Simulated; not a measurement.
# Ga4BiAs3: the cell at several levels of theory, part 2 of 2

The system is Ga4BiAs3 as one 8-atom ordering (R3m) on the zincblende lattice, a generated structure that needn't be the ground state.

Plane waves.

## Step 3: Relaxing with r2SCAN

The cell of step 2 is the starting point.

The input, input.yaml:

```yaml
crystal:
  lattice:
    - [2.092934516, 1.2083563062, 13.7274959233]
    - [-2.092934516, 1.2083563062, 13.7274959233]
    - [0.0, -2.4167126124, 13.7274959233]
  atoms:
    - { symbol: As, position: [0.0039910513, 0.0039910513, 0.0039910513] }
    - { symbol: As, position: [0.7502191837, 0.7502191837, 0.7502191837] }
    - { symbol: As, position: [0.4962761818, 0.4962761818, 0.4962761818] }
    - { symbol: Bi, position: [0.2491406371, 0.2491406371, 0.2491406371] }
    - { symbol: Ga, position: [0.6896213459, 0.6896213459, 0.6896213459] }
    - { symbol: Ga, position: [0.4353949461, 0.4353949461, 0.4353949461] }
    - { symbol: Ga, position: [0.1813915768, 0.1813915768, 0.1813915768] }
    - { symbol: Ga, position: [0.9439650773, 0.9439650773, 0.9439650773] }
kpoints:
  mp_grid: { grid: [6, 6, 6] }
hamiltonian:
  xc: r2scan
scf:
  occupations: { method: fermi_dirac, width: 0.02 }
relax:
  f_tol: 0.005
  cell: {}
```

Command:

```sh
$ dft run input.yaml --threads 2 --pin off --max-ram 29491MiB --backend cpu --events-out ev --progress --plain --runs-dir out
```

Standard output:

```text
basis.fft_grid_basis auto: the FFT boxes are laid along the combinations [[1, 0, -1], [0, 1, -1], [0, 0, 1]] of the cell's own vectors, 4.186, 4.186 and 13.939 Å long. The dense box has 32×32×108 points. Along the cell's own vectors, as sized, it would have 108×108×108, 11.39 times as many. Of the 6 symmetry operations that the crystal satisfies within crystal.symmetry.tolerance (time reversal apart; of a slab, those that keep its plane) the dense box along the cell's own vectors carries 6, and the one as laid loses 4 of those. basis.fft_grid_basis: typed keeps the cell's own vectors: state it where this run's energies or levels are differenced outside the engine with another run's, or held beside a run that keeps those vectors.
Engine: dft, x86_64-unknown-linux-gnu
Pseudopotentials: kind: paw
Pseudopotential: As, paw, valence charge 15, recommended cutoff 500 eV (meta_gga), As.paw
Pseudopotential: Bi, paw, valence charge 15, recommended cutoff 500 eV (meta_gga), Bi.paw
Pseudopotential: Ga, paw, valence charge 13, recommended cutoff 500 eV (meta_gga), Ga.paw
Functional definition: r2SCAN
  parameter k0 = 0.174
  parameter k1 = 0.065
  parameter a1 = 4.9479
  exchange = r2scan_x(k0 = k0, k1 = k1, a1 = a1)
  correlation = r2scan_c
Crystal: 8 atoms, lattice volume = 208.302 Å³
Basis set: ecut = 500 eV, 5367 PW (Γ), FFT grids on a1−a3, a2−a3, a3, exchange–correlation on 128×128×432 points (64 copies of the dense FFT grid, shifted against one another)
Bands: 68, of which v1, the nominal top of the filled ones, is band 56 counted from 1 (55 counted from 0)
Symmetry: 6 space group operations
Space group: R3m (ITA 160), of the structure as read, at distance tolerance 5.9e-5 Å
k-points: 32 of 216 (time reversal used)
Non-local potential: As, projectors of the file, l = 0: 2, l = 1: 2, l = 2: 3, l = 3: 1
Non-local potential: Bi, projectors of the file, l = 0: 2, l = 1: 2, l = 2: 2, l = 3: 2
Non-local potential: Ga, projectors of the file, l = 0: 2, l = 1: 2, l = 2: 3, l = 3: 1
PAW form: soft (Blöchl's): semilocal exchange-correlation on the pseudo side does not see the compensation charge
PAW frozen core: As, regenerated for the run's functional (the file was generated under x = pbe(κ = 0.804, μ = 0.2195149727645171), c = pbe(β = 0.06672455060314922))
PAW frozen core: Bi, regenerated for the run's functional (the file was generated under x = pbe(κ = 0.804, μ = 0.2195149727645171), c = pbe(β = 0.06672455060314922))
PAW frozen core: Ga, regenerated for the run's functional (the file was generated under x = pbe(κ = 0.804, μ = 0.2195149727645171), c = pbe(β = 0.06672455060314922))
PAW one-centre angular grid: As, 590 points (default); XC on 160 Gauss nodes
PAW one-centre angular grid: Bi, 590 points (default); XC on 160 Gauss nodes
PAW one-centre angular grid: Ga, 590 points (default); XC on 160 Gauss nodes
Initial density: superposition of atomic densities (neutral atoms: chi_scale 0, normalization atom), corrected by the library's trained network
Initial wavefunctions: pseudopotential atomic-orbital guess
Functional: x = r2scan, c = r2scan; τ floored in thin density (d = 2e-4 eV/Å³)
SCF iter   1: F=—  HF=-42168.062496 eV  |F-HF|=—  |Δ(HF+E_count)|=         —  Δρ=7.21e-3  dr2=1.21e-1  dr2_τ=1.21e-2  ethr=1.77e-3  ⟨swp⟩=6.1  Hψ=8774  notcnv=0  defer=2
preconditioner: auto → LDOS  [insulator: Δε(μ)=0.053 eV  Ē_g=16.430 eV  σ=0.020 eV  W_gap=0.50  n_scr=58 (ndim 8)  ℏωp=23.3 eV  f_vac=0.102  D(μ)=1.18/eV (n_scr^D=4)  ε∞_Penn≈3.0  β→1.0]
SCF iter   2: F=—  HF=-42168.143475 eV  |F-HF|=—  |Δ(HF+E_count)|=   8.10e-2  Δρ=5.84e-3  dr2=9.90e-2  dr2_τ=5.44e-4  ethr=1.08e-4  ⟨swp⟩=3.0  Hψ=4690  notcnv=0  defer=193
SCF iter   3: F=—  HF=-42168.085650 eV  |F-HF|=—  |Δ(HF+E_count)|=   5.78e-2  Δρ=1.68e-3  dr2=2.38e-2  dr2_τ=8.64e-5  ethr=8.84e-5  ⟨swp⟩=3.1  Hψ=3503  notcnv=0  defer=193
SCF iter   4: F=—  HF=-42168.079137 eV  |F-HF|=—  |Δ(HF+E_count)|=   6.51e-3  Δρ=4.01e-4  dr2=1.23e-3  dr2_τ=5.12e-6  ethr=2.13e-5  ⟨swp⟩=2.8  Hψ=3388  notcnv=0  defer=194
SCF iter   5: F=—  HF=-42168.079064 eV  |F-HF|=—  |Δ(HF+E_count)|=   7.33e-5  Δρ=1.46e-4  dr2=2.13e-4  dr2_τ=1.57e-6  ethr=1.10e-6  ⟨swp⟩=2.8  Hψ=3818  notcnv=0  defer=193
SCF iter   6: F=—  HF=-42168.079021 eV  |F-HF|=—  |Δ(HF+E_count)|=   4.28e-5  Δρ=3.40e-5  dr2=6.45e-6  dr2_τ=5.93e-8  ethr=1.90e-7  ⟨swp⟩=2.0  Hψ=3151  notcnv=0  defer=193
SCF iter   7: F=—  HF=-42168.079117 eV  |F-HF|=—  |Δ(HF+E_count)|=   9.61e-5  Δρ=9.19e-6  dr2=5.43e-7  dr2_τ=4.55e-9  ethr=5.76e-9  ⟨swp⟩=3.0  Hψ=3894  notcnv=0  defer=193
SCF iter   8: F=-42168.079117 eV  HF=-42168.079117 eV  |F-HF|=8.67e-9  |Δ(HF+E_count)|=   7.37e-8  Δρ=3.00e-6  dr2=3.05e-8  dr2_τ=4.49e-10  ethr=8.93e-11  ⟨swp⟩=4.9  Hψ=7939  notcnv=0
SCF 1 converged in 8 iterations: F = -42168.079117 eV  dr2 = 3.05e-8
relax step   1: F+E_penalty+E_count = -42168.07911701 eV  Δ(F+E_penalty+E_count) = +0.000e0 eV  max|allowed force component| = 1.036e-1 eV/Å  Δτ_max = 0.0000 Å  P = -2.363 GPa  Ω = 208.302 Å³  (8 SCF iters, dr2 threshold 1.00e-7 eV, accepted)
Crystal: 8 atoms, lattice volume = 197.674 Å³
Basis set: ecut = 500 eV, 5023 PW (Γ), FFT grids on a1−a3, a2−a3, a3, exchange–correlation on 128×128×432 points (64 copies of the dense FFT grid, shifted against one another)
Initial density: handed on by an earlier stage of this run
Initial wavefunctions: those handed on with the density
iter 1 solved again at ethr=3.02e-5 eV; its pass at ethr=3.10e-3 eV (dr2=3.39e-2 eV) is discarded
SCF iter   1: F=—  HF=-42167.994732 eV  |F-HF|=—  |Δ(HF+E_count)|=         —  Δρ=4.01e-3  dr2=3.40e-2  dr2_τ=6.22e-2  ethr=3.02e-5  ⟨swp⟩=3.3  Hψ=9462  notcnv=0
preconditioner: auto → LDOS  [metal: Δε(μ)=0.015 eV  Ē_g=16.557 eV  σ=0.020 eV  W_gap=0.18  n_scr=58 (ndim 8)  ℏωp=23.9 eV  f_vac=0.072  D(μ)=1.54/eV (n_scr^D=4)  β→1.0]
SCF iter   2: F=—  HF=-42168.138126 eV  |F-HF|=—  |Δ(HF+E_count)|=   1.43e-1  Δρ=1.98e-3  dr2=2.21e-2  dr2_τ=1.83e-4  ethr=3.02e-5  ⟨swp⟩=4.2  Hψ=4265  notcnv=0
SCF iter   3: F=—  HF=-42168.133637 eV  |F-HF|=—  |Δ(HF+E_count)|=   4.49e-3  Δρ=9.48e-4  dr2=6.45e-3  dr2_τ=2.11e-5  ethr=1.98e-5  ⟨swp⟩=3.8  Hψ=4206  notcnv=0
SCF iter   4: F=—  HF=-42168.133031 eV  |F-HF|=—  |Δ(HF+E_count)|=   6.07e-4  Δρ=2.86e-4  dr2=3.25e-4  dr2_τ=6.84e-6  ethr=5.76e-6  ⟨swp⟩=3.0  Hψ=3735  notcnv=0  defer=13
SCF iter   5: F=—  HF=-42168.133067 eV  |F-HF|=—  |Δ(HF+E_count)|=   3.57e-5  Δρ=9.44e-5  dr2=4.92e-5  dr2_τ=5.40e-7  ethr=2.90e-7  ⟨swp⟩=2.0  Hψ=3350  notcnv=0  defer=13
SCF iter   6: F=—  HF=-42168.133063 eV  |F-HF|=—  |Δ(HF+E_count)|=   3.86e-6  Δρ=4.95e-5  dr2=1.16e-5  dr2_τ=1.21e-7  ethr=4.39e-8  ⟨swp⟩=2.0  Hψ=3296  notcnv=0  defer=13
SCF iter   7: F=-42168.133060 eV  HF=-42168.133061 eV  |F-HF|=1.25e-7  |Δ(HF+E_count)|=   2.13e-6  Δρ=1.87e-5  dr2=7.65e-7  dr2_τ=1.62e-8  ethr=7.14e-10  ⟨swp⟩=3.6  Hψ=8894  notcnv=0
SCF 2 converged in 7 iterations: F = -42168.133060 eV  dr2 = 7.65e-7
relax step   2: F+E_penalty+E_count = -42168.13306041 eV  Δ(F+E_penalty+E_count) = -5.394e-2 eV  max|allowed force component| = 2.561e-1 eV/Å  Δτ_max = 0.0481 Å  P = +0.648 GPa  Ω = 197.674 Å³  energy of the carried Pulay correction = +2.481e-3 eV  (7 SCF iters, dr2 threshold 8.00e-7 eV, accepted)
Crystal: 8 atoms, lattice volume = 199.718 Å³
Basis set: ecut = 500 eV, 5077 PW (Γ), FFT grids on a1−a3, a2−a3, a3, exchange–correlation on 128×128×432 points (64 copies of the dense FFT grid, shifted against one another)
iter 1 solved again at ethr=1.93e-5 eV; its pass at ethr=3.10e-3 eV (dr2=2.16e-2 eV) is discarded
SCF iter   1: F=—  HF=-42168.087622 eV  |F-HF|=—  |Δ(HF+E_count)|=         —  Δρ=3.79e-3  dr2=2.18e-2  dr2_τ=3.16e-2  ethr=1.93e-5  ⟨swp⟩=2.2  Hψ=9134  notcnv=0
preconditioner: auto → LDOS  [insulator: Δε(μ)=0.167 eV  Ē_g=16.464 eV  σ=0.020 eV  W_gap=0.68  n_scr=58 (ndim 8)  ℏωp=23.8 eV  f_vac=0.088  D(μ)=1.11/eV (n_scr^D=4)  ε∞_Penn≈3.1  β→1.0]
SCF iter   2: F=—  HF=-42168.153614 eV  |F-HF|=—  |Δ(HF+E_count)|=   6.60e-2  Δρ=2.15e-3  dr2=3.61e-2  dr2_τ=2.20e-4  ethr=1.93e-5  ⟨swp⟩=3.7  Hψ=4454  notcnv=0
SCF iter   3: F=—  HF=-42168.146679 eV  |F-HF|=—  |Δ(HF+E_count)|=   6.93e-3  Δρ=7.52e-4  dr2=1.20e-3  dr2_τ=6.31e-6  ethr=1.93e-5  ⟨swp⟩=3.2  Hψ=4201  notcnv=0
SCF iter   4: F=—  HF=-42168.146757 eV  |F-HF|=—  |Δ(HF+E_count)|=   7.80e-5  Δρ=1.70e-4  dr2=9.59e-5  dr2_τ=2.67e-6  ethr=1.07e-6  ⟨swp⟩=2.0  Hψ=3493  notcnv=0
SCF iter   5: F=—  HF=-42168.146844 eV  |F-HF|=—  |Δ(HF+E_count)|=   8.70e-5  Δρ=6.34e-5  dr2=1.09e-5  dr2_τ=3.06e-7  ethr=8.56e-8  ⟨swp⟩=2.0  Hψ=3494  notcnv=0
SCF iter   6: F=—  HF=-42168.146840 eV  |F-HF|=—  |Δ(HF+E_count)|=   4.44e-6  Δρ=2.21e-5  dr2=1.97e-6  dr2_τ=2.69e-8  ethr=9.75e-9  ⟨swp⟩=2.0  Hψ=3820  notcnv=0
SCF iter   7: F=-42168.146839 eV  HF=-42168.146839 eV  |F-HF|=1.14e-7  |Δ(HF+E_count)|=   4.76e-7  Δρ=6.75e-6  dr2=1.71e-7  dr2_τ=1.65e-9  ethr=7.14e-10  ⟨swp⟩=4.0  Hψ=7179  notcnv=0
SCF 3 converged in 7 iterations: F = -42168.146839 eV  dr2 = 1.71e-7
relax step   3: F+E_penalty+E_count = -42168.14683907 eV  Δ(F+E_penalty+E_count) = -1.378e-2 eV  max|allowed force component| = 4.802e-2 eV/Å  Δτ_max = 0.0501 Å  P = -0.006 GPa  Ω = 199.718 Å³  energy of the carried Pulay correction = +1.994e-3 eV  (7 SCF iters, dr2 threshold 8.00e-7 eV, accepted)
Crystal: 8 atoms, lattice volume = 199.767 Å³
iter 1 solved again at ethr=6.02e-7 eV; its pass at ethr=3.10e-3 eV (dr2=6.74e-4 eV) is discarded
SCF iter   1: F=—  HF=-42168.145330 eV  |F-HF|=—  |Δ(HF+E_count)|=         —  Δρ=6.71e-4  dr2=6.71e-4  dr2_τ=1.44e-3  ethr=6.02e-7  ⟨swp⟩=2.0  Hψ=7771  notcnv=0
automatic band count: iteration 1 solves 65 bands in place of 68: the levels show a gap, and the empty bands left out lie too high to hold charge; the band table lists the bands solved (type scf.n_extra_bands for more)
preconditioner: auto → LDOS  [insulator: Δε(μ)=0.137 eV  Ē_g=15.831 eV  σ=0.020 eV  W_gap=0.70  n_scr=58 (ndim 8)  ℏωp=23.8 eV  f_vac=0.086  D(μ)=1.10/eV (n_scr^D=4)  ε∞_Penn≈3.3  β→1.0]
SCF iter   2: F=—  HF=-42168.147469 eV  |F-HF|=—  |Δ(HF+E_count)|=   2.14e-3  Δρ=3.40e-4  dr2=7.67e-4  dr2_τ=5.52e-6  ethr=5.99e-7  ⟨swp⟩=2.9  Hψ=4145  notcnv=0
SCF iter   3: F=—  HF=-42168.147313 eV  |F-HF|=—  |Δ(HF+E_count)|=   1.56e-4  Δρ=1.14e-4  dr2=4.11e-5  dr2_τ=2.59e-7  ethr=5.99e-7  ⟨swp⟩=2.1  Hψ=3400  notcnv=0
SCF iter   4: F=—  HF=-42168.147411 eV  |F-HF|=—  |Δ(HF+E_count)|=   9.74e-5  Δρ=3.88e-5  dr2=1.58e-5  dr2_τ=1.42e-7  ethr=3.67e-8  ⟨swp⟩=2.0  Hψ=3220  notcnv=0
SCF iter   5: F=—  HF=-42168.147408 eV  |F-HF|=—  |Δ(HF+E_count)|=   2.43e-6  Δρ=1.38e-5  dr2=9.95e-7  dr2_τ=1.08e-8  ethr=1.41e-8  ⟨swp⟩=2.0  Hψ=2339  notcnv=0
SCF iter   6: F=-42168.147408 eV  HF=-42168.147408 eV  |F-HF|=8.80e-8  |Δ(HF+E_count)|=   1.53e-7  Δρ=5.36e-6  dr2=1.16e-7  dr2_τ=1.23e-9  ethr=1.29e-10  ⟨swp⟩=3.1  Hψ=8304  notcnv=0
SCF 4 converged in 6 iterations: F = -42168.147408 eV  dr2 = 1.16e-7
relax step   4: F+E_penalty+E_count = -42168.14740805 eV  Δ(F+E_penalty+E_count) = -5.690e-4 eV  max|allowed force component| = 6.366e-3 eV/Å  Δτ_max = 0.0101 Å  P = -0.026 GPa  Ω = 199.767 Å³  energy of the carried Pulay correction = +1.982e-3 eV  (6 SCF iters, dr2 threshold 1.44e-7 eV, accepted)
Crystal: 8 atoms, lattice volume = 199.696 Å³
iter 1 solved again at ethr=1.73e-8 eV; its pass at ethr=3.10e-3 eV (dr2=1.94e-5 eV) is discarded
SCF iter   1: F=—  HF=-42168.147295 eV  |F-HF|=—  |Δ(HF+E_count)|=         —  Δρ=8.98e-5  dr2=1.95e-5  dr2_τ=4.56e-5  ethr=1.73e-8  ⟨swp⟩=2.1  Hψ=8832  notcnv=0
automatic band count: iteration 1 solves 65 bands in place of 68: the levels show a gap, and the empty bands left out lie too high to hold charge; the band table lists the bands solved (type scf.n_extra_bands for more)
preconditioner: auto → LDOS  [insulator: Δε(μ)=0.139 eV  Ē_g=15.833 eV  σ=0.020 eV  W_gap=0.67  n_scr=58 (ndim 8)  ℏωp=23.8 eV  f_vac=0.086  D(μ)=1.10/eV (n_scr^D=4)  ε∞_Penn≈3.3  β→1.0]
SCF iter   2: F=—  HF=-42168.147358 eV  |F-HF|=—  |Δ(HF+E_count)|=   6.29e-5  Δρ=5.22e-5  dr2=2.70e-5  dr2_τ=1.11e-7  ethr=1.73e-8  ⟨swp⟩=2.2  Hψ=3346  notcnv=0
SCF iter   3: F=—  HF=-42168.147355 eV  |F-HF|=—  |Δ(HF+E_count)|=   2.61e-6  Δρ=2.01e-5  dr2=2.21e-6  dr2_τ=6.24e-9  ethr=1.73e-8  ⟨swp⟩=2.0  Hψ=3007  notcnv=0
SCF iter   4: F=—  HF=-42168.147448 eV  |F-HF|=—  |Δ(HF+E_count)|=   9.32e-5  Δρ=6.10e-6  dr2=1.63e-7  dr2_τ=2.92e-9  ethr=1.97e-9  ⟨swp⟩=2.0  Hψ=2400  notcnv=0
SCF iter   5: F=—  HF=-42168.147448 eV  |F-HF|=—  |Δ(HF+E_count)|=   1.10e-8  Δρ=2.32e-6  dr2=4.85e-8  dr2_τ=3.33e-10  ethr=1.46e-10  ⟨swp⟩=2.0  Hψ=3243  notcnv=0
SCF iter   6: F=-42168.147448 eV  HF=-42168.147448 eV  |F-HF|=9.53e-10  |Δ(HF+E_count)|=   1.08e-8  Δρ=6.10e-7  dr2=1.59e-9  dr2_τ=3.63e-11  ethr=6.13e-12  ⟨swp⟩=3.1  Hψ=8518  notcnv=0
SCF 5 converged in 6 iterations: F = -42168.147448 eV  dr2 = 1.59e-9
relax step   5: F+E_penalty+E_count = -42168.14744843 eV  Δ(F+E_penalty+E_count) = -4.038e-5 eV  max|allowed force component| = 2.021e-3 eV/Å  Δτ_max = 0.0014 Å  P = -0.005 GPa  Ω = 199.696 Å³  energy of the carried Pulay correction = +1.999e-3 eV  (6 SCF iters, dr2 threshold 6.87e-9 eV, accepted)
Initial wavefunctions: pseudopotential atomic-orbital guess (no wavefunctions were taken with the density)
iter 1 solved again at ethr=9.20e-8 eV; its pass at ethr=3.10e-3 eV (dr2=1.03e-4 eV) is discarded
SCF iter   1: F=—  HF=-42168.145629 eV  |F-HF|=—  |Δ(HF+E_count)|=         —  Δρ=4.88e-5  dr2=1.49e-6  dr2_τ=1.71e-6  ethr=9.20e-8  ⟨swp⟩=4.0  Hψ=14037  notcnv=0
preconditioner: auto → LDOS  [insulator: Δε(μ)=0.140 eV  Ē_g=16.466 eV  σ=0.020 eV  W_gap=0.68  n_scr=58 (ndim 8)  ℏωp=23.8 eV  f_vac=0.087  D(μ)=1.10/eV (n_scr^D=4)  ε∞_Penn≈3.1  β→1.0]
SCF iter   2: F=—  HF=-42168.145645 eV  |F-HF|=—  |Δ(HF+E_count)|=   1.60e-5  Δρ=1.81e-5  dr2=3.75e-7  dr2_τ=5.79e-9  ethr=1.33e-9  ⟨swp⟩=2.0  Hψ=3974  notcnv=0
SCF iter   3: F=—  HF=-42168.145645 eV  |F-HF|=—  |Δ(HF+E_count)|=   2.59e-7  Δρ=1.55e-5  dr2=3.26e-7  dr2_τ=2.59e-9  ethr=3.35e-10  ⟨swp⟩=2.0  Hψ=3980  notcnv=0
SCF iter   4: F=—  HF=-42168.145645 eV  |F-HF|=—  |Δ(HF+E_count)|=   3.16e-7  Δρ=5.55e-6  dr2=3.98e-8  dr2_τ=4.99e-11  ethr=2.91e-10  ⟨swp⟩=2.0  Hψ=3128  notcnv=0
SCF iter   5: F=—  HF=-42168.145645 eV  |F-HF|=—  |Δ(HF+E_count)|=   4.67e-8  Δρ=1.08e-6  dr2=1.58e-9  dr2_τ=5.87e-12  ethr=3.55e-11  ⟨swp⟩=2.0  Hψ=3331  notcnv=0
SCF iter   6: F=-42168.145645 eV  HF=-42168.145645 eV  |F-HF|=5.82e-11  |Δ(HF+E_count)|=   1.72e-9  Δρ=1.57e-7  dr2=5.15e-11  dr2_τ=4.96e-13  ethr=1.00e-12  ⟨swp⟩=3.8  Hψ=9562  notcnv=0
SCF 6 converged in 6 iterations: F = -42168.145645 eV  dr2 = 5.15e-11
relax step   6: F+E_penalty+E_count = -42168.14564473 eV  Δ(F+E_penalty+E_count) = +1.804e-3 eV  max|allowed force component| = 1.999e-3 eV/Å  Δτ_max = 0.0000 Å  P = -0.013 GPa  Ω = 199.696 Å³  stress off target by 1.53e-2 GPa  SCF on the basis re-selected at this cell (its energy is not comparable with the rows above)  (6 SCF iters)
basis re-selected at this cell: Δ(F+E_penalty+E_count) = +1.804e-3 eV, ΔP = -0.008 GPa vs the last step (what re-selecting the basis moved, of the pressure what is left beyond the Pulay correction that the steps carried, after the strain that the cell walked since its last selection, with what the two solves' SCF thresholds leave and, on support functions, any second-order correction that the steps lacked; it is no measure of the basis error at this ecutwfc). This SCF's stress stands 1.53e-2 GPa from its target on what of the cell is left free (relax.cell.stress_tol is 5.00e-2 GPa) and its largest allowed force component is 2.00e-3 eV/Å (relax.f_tol is 5.00e-3 eV/Å): within both
SCF converged after 6 iterations
Free energy (F): -42168.145645 eV
Harris-Foulkes:  -42168.145645 eV  (|F-HF|=5.82e-11)
Internal energy: -42168.144218 eV  (E = F + TS)
E sigma→0 (E₀):  -42168.144931 eV
Entropy (-TS):   -0.001426 eV (-0.178 meV/atom)
Fermi energy:    8.575927 eV
--- Per-component energies (eV) ---
  E_band       = -1224.870957
  E_kinetic    = 1071.093894
  E_local      = -15965.456084  (includes V_loc(G=0)·N_el)
  E_nonlocal   = 256.276983
  E_hartree    = 7678.507361
  E_xc         = -610.725013
  E_vxc        = -644.776150  (∫ρ·V_xc dr)
  E_paw        = -24247.762723  (= ΣΔE_a)
  E_vpaw       = -1335.585419  (= ΣTr[D̂ρ^β])
  E_aug_tail   = -0.000449  (compensation charges beyond the density's cutoff)
  E_vtau       = 36.561904  (kinetic-family band-sum trace: ∫τ·v_τ [+ j·A + Jᵃ·Aᵃ] dr)
  E_ewald      = -10343.969231
  E_core_change = -6.108955  (= ΣΔE_core)
  E_smearing   = -0.001426  (= −TS)
  E_closure    = -0.000000  (closes the sum)
  Σ components = -42168.145645   (vs F -42168.145645, Δ=0.00e0)
--- Forces (eV/Å), atoms counted from 1 ---
  atom   1  As     0.00000000     0.00000000    -0.00063803
  atom   2  As     0.00000000     0.00000000    -0.00150896
  atom   3  As     0.00000000     0.00000000    -0.00199874
  atom   4  Bi     0.00000000     0.00000000     0.00005194
  atom   5  Ga    -0.00000000    -0.00000000     0.00131916
  atom   6  Ga    -0.00000000    -0.00000000     0.00120934
  atom   7  Ga    -0.00000000    -0.00000000     0.00180832
  atom   8  Ga    -0.00000000    -0.00000000    -0.00024060
  max |Σ_I F_I| component: 2.43e-6 eV/Å
--- Stress (GPa, compression-positive) ---
       -0.015299       0.000000      -0.000000
        0.000000      -0.015299      -0.000000
       -0.000000      -0.000000      -0.008916
  P = ⅓ Tr σ = -0.0132 GPa (-0.132 kbar)
--- Relaxed structure (5 steps of the walk, 5 accepted, 1 SCFs on fresh bases) ---
  F+E_penalty+E_count = -42168.14564473 eV   max|allowed force component| = 1.999e-3 eV/Å   (the final SCF, on the basis selected at the relaxed cell)
  cell:  # Å, volume = 199.6964 Å³
    - [2.06494139801343, 1.1921944720038562, 13.519612237501672]
    - [-2.06494139801343, 1.1921944720038562, 13.519612237501672]
    - [-7.982048288519472e-33, -2.3843889440077124, 13.519612237501672]
  atoms:
    - { symbol: As, position: [0.003913398010486488, 0.003913398010486488, 0.003913398010486488] }
    - { symbol: As, position: [0.7502254934680118, 0.7502254934680118, 0.7502254934680118] }
    - { symbol: As, position: [0.4963643182750713, 0.4963643182750713, 0.4963643182750713] }
    - { symbol: Bi, position: [0.24919856001228255, 0.24919856001228255, 0.24919856001228255] }
    - { symbol: Ga, position: [0.6895554432625088, 0.6895554432625088, 0.6895554432625088] }
    - { symbol: Ga, position: [0.43543391359560335, 0.43543391359560335, 0.43543391359560335] }
    - { symbol: Ga, position: [0.18151450424400337, 0.18151450424400337, 0.18151450424400337] }
    - { symbol: Ga, position: [0.943794369132032, 0.943794369132032, 0.943794369132032] }
```

Run time: 2.6 min. Hardware: 2 threads of AMD EPYC 7R13 (Zen 3), shared host; peak memory 1.3 GiB.

Ionic steps:

| step | energy change (meV/atom) | largest force (eV/Å) | pressure (GPa) | volume (Å³/atom) |
| --- | --- | --- | --- | --- |
| 1 | 0.0 | 0.1036 | -2.36 | 26.038 |
| 2 | -6.7 | 0.2561 | 0.65 | 24.709 |
| 3 | -8.5 | 0.0480 | -0.01 | 24.965 |
| 4 | -8.5 | 0.0064 | -0.03 | 24.971 |
| 5 | -8.5 | 0.0020 | -0.01 | 24.962 |
| 6 | -8.3 | 0.0020 | -0.01 | 24.962 |

Step 6 solves the same cell on a plane-wave basis chosen anew, so the energy can jump there without a move.

The table lists every geometry solved, with passes on a fresh basis, whose energies don't compare exactly with the rows above.

|  | before | after | change |
| --- | --- | --- | --- |
| a (Å) | 4.186 | 4.130 | -1.34 % |
| c (Å) | 41.182 | 40.559 | -1.51 % |
| volume (Å³/atom) | 26.038 | 24.962 | -4.13 % |
| shortest distance (Å) | 2.472 | 2.438 | -1.36 % |
| space group | R3m | R3m | same |

## Step 4: The cells side by side

The summary covers parts 1 to 2.

```
 level  a (Å)   c (Å)  volume (Å³/atom)  space group  SCF geometries
   PBE  4.186  41.182            26.038          R3m               7
r2SCAN  4.130  40.559            24.962          R3m               6
```

From the start to the first minimum the volume moved by +14.6 %. The volume runs from r2SCAN (least) to PBE (most), a spread of 4.3 %, or 1.4 % in length if all axes shared it alike.
